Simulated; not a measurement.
# C3H11BSi: trial inputs and their diagnosis

3 inputs were typed for C3H11BSi. Each is run as it stands; the log then has to tell whether the result can be used.

Method: the settings change from run to run; program: unnamed code, Gaussian basis.

**1. The relaxed structure**

The geometry comes from an earlier relaxation with PBE0-D4 in a triple-zeta def2 set; it is a stationary point, not always the lowest conformer.

SMILES `B[Si](C)(C)C`, 16 atoms, charge 0, spin multiplicity 1.

Atoms are counted from 1 here; the program's logs count them from 0.

Bond lengths: B1–Si2 2.015 Å, B1–H6 1.199 Å, B1–H7 1.199 Å, Si2–C3 1.889 Å, Si2–C4 1.880 Å, Si2–C5 1.880 Å, C3–H8 1.094 Å, C3–H9 1.093 Å, C3–H10 1.093 Å, C4–H11 1.093 Å, C4–H12 1.094 Å, C4–H13 1.093 Å, C5–H14 1.093 Å, C5–H15 1.094 Å, C5–H16 1.093 Å. Angles: Si2–B1–H6 121.9°, Si2–B1–H7 122.0°, H6–B1–H7 116.0°, B1–Si2–C3 105.1°, B1–Si2–C4 112.3°, B1–Si2–C5 112.2°, C3–Si2–C4 108.9°, C3–Si2–C5 108.9°, C4–Si2–C5 109.3°, Si2–C3–H8 109.6°, Si2–C3–H9 111.7°, Si2–C3–H10 111.7°, H8–C3–H9 107.8°, H8–C3–H10 107.8°, H9–C3–H10 108.1°, Si2–C4–H11 111.4°, Si2–C4–H12 110.9°, Si2–C4–H13 111.0° and more.

**2. Attempt 1**

The input, in.yaml:

```yaml
crystal:
  periodic: [false, false, false]
  atoms:
    - {symbol: B, position_ang: [0.130896, 1.829120, -1.047907]}
    - {symbol: Si, position_ang: [-0.032110, 0.069488, -0.080666]}
    - {symbol: C, position_ang: [1.223640, 0.164391, 1.327300]}
    - {symbol: C, position_ang: [0.397092, -1.392611, -1.181742]}
    - {symbol: C, position_ang: [-1.746104, -0.185451, 0.648674]}
    - {symbol: H, position_ang: [-0.500786, 2.794008, -0.719078]}
    - {symbol: H, position_ang: [0.913782, 1.993164, -1.941439]}
    - {symbol: H, position_ang: [1.196603, -0.763089, 1.907496]}
    - {symbol: H, position_ang: [1.004938, 0.990862, 2.007756]}
    - {symbol: H, position_ang: [2.241570, 0.294353, 0.952025]}
    - {symbol: H, position_ang: [-0.305118, -1.484714, -2.014479]}
    - {symbol: H, position_ang: [0.366622, -2.328738, -0.616747]}
    - {symbol: H, position_ang: [1.399772, -1.284611, -1.603006]}
    - {symbol: H, position_ang: [-2.507876, -0.244433, -0.133149]}
    - {symbol: H, position_ang: [-1.790293, -1.113536, 1.225891]}
    - {symbol: H, position_ang: [-2.015329, 0.639201, 1.313469]}
basis:
  gaussian: {orbitals: x2c-TZVPPall}
hamiltonian: {xc: {name: B2PLYP}, dispersion: d2}
```

The run is started by

```console
$ dft run in.yaml --threads 4 --pin off --events-out ev --progress --plain --max-ram 10444MiB
```

The program printed:

```text
Error: YAML parse error: error: line 22 column 47: hamiltonian.dispersion: `d2` is not `none`, `rvv10`, `d3bj`, `d3bjatm`, `d4` or a map `{method: …, s8: …, a1: …, a2_bohr: …}` (numbers without units, a2 in bohr) or `{method: …, functional: …}`
  --> <input>:22:47
   |
20 | basis:
21 |   gaussian: {orbitals: x2c-TZVPPall}
22 | hamiltonian: {xc: {name: B2PLYP}, dispersion: d2}
   |                                               ^ hamiltonian.dispersion: `d2` is not `none`, `rvv10`, `d3bj`, `d3bjatm`, `d4` or a map `{method: …, s8: …, a1: …, a2_bohr: …}` (numbers without units, a2 in bohr) or `{method: …, functional: …}`
```

It took 0.05 s on 4 threads of Arm Neoverse V1, shared host.

Diagnosis: Refused before any calculation. d2 isn't among the dispersion terms that the program offers. Fix: name d3bj, d3bjatm, d4 or rvv10, or leave the key out.

**3. Attempt 2**

The input, in.yaml:

```yaml
crystal:
  periodic: [true, true, true]
  atoms:
    - {symbol: B, position_ang: [0.130896, 1.829120, -1.047907]}
    - {symbol: Si, position_ang: [-0.032110, 0.069488, -0.080666]}
    - {symbol: C, position_ang: [1.223640, 0.164391, 1.327300]}
    - {symbol: C, position_ang: [0.397092, -1.392611, -1.181742]}
    - {symbol: C, position_ang: [-1.746104, -0.185451, 0.648674]}
    - {symbol: H, position_ang: [-0.500786, 2.794008, -0.719078]}
    - {symbol: H, position_ang: [0.913782, 1.993164, -1.941439]}
    - {symbol: H, position_ang: [1.196603, -0.763089, 1.907496]}
    - {symbol: H, position_ang: [1.004938, 0.990862, 2.007756]}
    - {symbol: H, position_ang: [2.241570, 0.294353, 0.952025]}
    - {symbol: H, position_ang: [-0.305118, -1.484714, -2.014479]}
    - {symbol: H, position_ang: [0.366622, -2.328738, -0.616747]}
    - {symbol: H, position_ang: [1.399772, -1.284611, -1.603006]}
    - {symbol: H, position_ang: [-2.507876, -0.244433, -0.133149]}
    - {symbol: H, position_ang: [-1.790293, -1.113536, 1.225891]}
    - {symbol: H, position_ang: [-2.015329, 0.639201, 1.313469]}
basis:
  gaussian: {orbitals: cc-pVDZ}
hamiltonian: {xc: {name: r2SCANh}, dispersion: d4}
output: {forces: true}
```

Same command.

The program printed:

```text
Error: YAML parse error: error: line 2 column 3: crystal: missing field `lattice` (a structure is typed as `lattice` and `atoms`, a molecule's as `atoms` in Å alone, or read from a run's directory, `checkpoint`)
 --> <input>:2:3
  |
1 | crystal:
2 |   periodic: [true, true, true]
  |   ^ crystal: missing field `lattice` (a structure is typed as `lattice` and `atoms`, a molecule's as `atoms` in Å alone, or read from a run's directory, `checkpoint`)
3 |   atoms:
4 |     - {symbol: B, position_ang: [0.130896, 1.829120, -1.047907]}
  |
```

Wall time 0.05 s (4 threads of Arm Neoverse V1, shared host).

What is wrong: Refused before any calculation. The molecule is marked periodic without a cell. Cure: set periodic to false, or give a lattice.

**4. Attempt 3**

The input, in.yaml:

```yaml
crystal:
  periodic: [true, true, true]
  atoms:
    - {symbol: B, position_ang: [0.230012, 1.923687, -0.973473]}
    - {symbol: Si, position_ang: [-0.063186, -0.047299, -0.201197]}
    - {symbol: C, position_ang: [1.278242, 0.190198, 1.421513]}
    - {symbol: C, position_ang: [0.415546, -1.279484, -1.147310]}
    - {symbol: C, position_ang: [-1.606295, -0.414156, 0.658864]}
    - {symbol: H, position_ang: [-0.544266, 2.795524, -0.811525]}
    - {symbol: H, position_ang: [0.824050, 1.820195, -1.932629]}
    - {symbol: H, position_ang: [1.114085, -0.691188, 1.923441]}
    - {symbol: H, position_ang: [1.086518, 1.026674, 1.948827]}
    - {symbol: H, position_ang: [2.223437, 0.229756, 0.902190]}
    - {symbol: H, position_ang: [-0.252016, -1.492627, -1.960445]}
    - {symbol: H, position_ang: [0.306118, -2.395284, -0.663850]}
    - {symbol: H, position_ang: [1.462898, -1.236905, -1.697285]}
    - {symbol: H, position_ang: [-2.617810, -0.153305, -0.321752]}
    - {symbol: H, position_ang: [-1.898665, -1.030040, 1.292444]}
    - {symbol: H, position_ang: [-2.052583, 0.627715, 1.296777]}
basis:
  gaussian: {orbitals: def2-SVP, fitting: {mean_field: def2-universal-jkfit}}
total_charge: -1
magnetization: {spin_polarized: true, initial_magnetization: 1}
hamiltonian: {xc: {name: PBE0-DH}}
output: {forces: true}
```

Launched as before.

The program printed:

```text
Error: YAML parse error: error: line 2 column 3: crystal: missing field `lattice` (a structure is typed as `lattice` and `atoms`, a molecule's as `atoms` in Å alone, or read from a run's directory, `checkpoint`)
 --> <input>:2:3
  |
1 | crystal:
2 |   periodic: [true, true, true]
  |   ^ crystal: missing field `lattice` (a structure is typed as `lattice` and `atoms`, a molecule's as `atoms` in Å alone, or read from a run's directory, `checkpoint`)
3 |   atoms:
4 |     - {symbol: B, position_ang: [0.230012, 1.923687, -0.973473]}
  |
```

It took 0.05 s on 4 threads of Arm Neoverse V1, shared host.

**Diagnosis.** Refused before any calculation. The molecule is marked periodic without a cell. It also asks for charge -1 and multiplicity 2, another species or state than the molecule above. Its coordinates are also moved off the relaxed structure. Cure: set periodic to false, or give a lattice, and set charge and spin to those of the species named.

**5. How the tries ended**

```csv
attempt,level,ended,cause,time
1,B2PLYP/x2c-TZVPPall,refused,d2 isn't among the dispersion terms that the program offers,0.05 s
2,r2SCANh/cc-pVDZ,refused,the molecule is marked periodic without a cell,0.05 s
3,PBE0-DH/def2-SVP,refused,the molecule is marked periodic without a cell,0.05 s
```

**Reading.** 3 refused. A refusal costs next to no computing time.
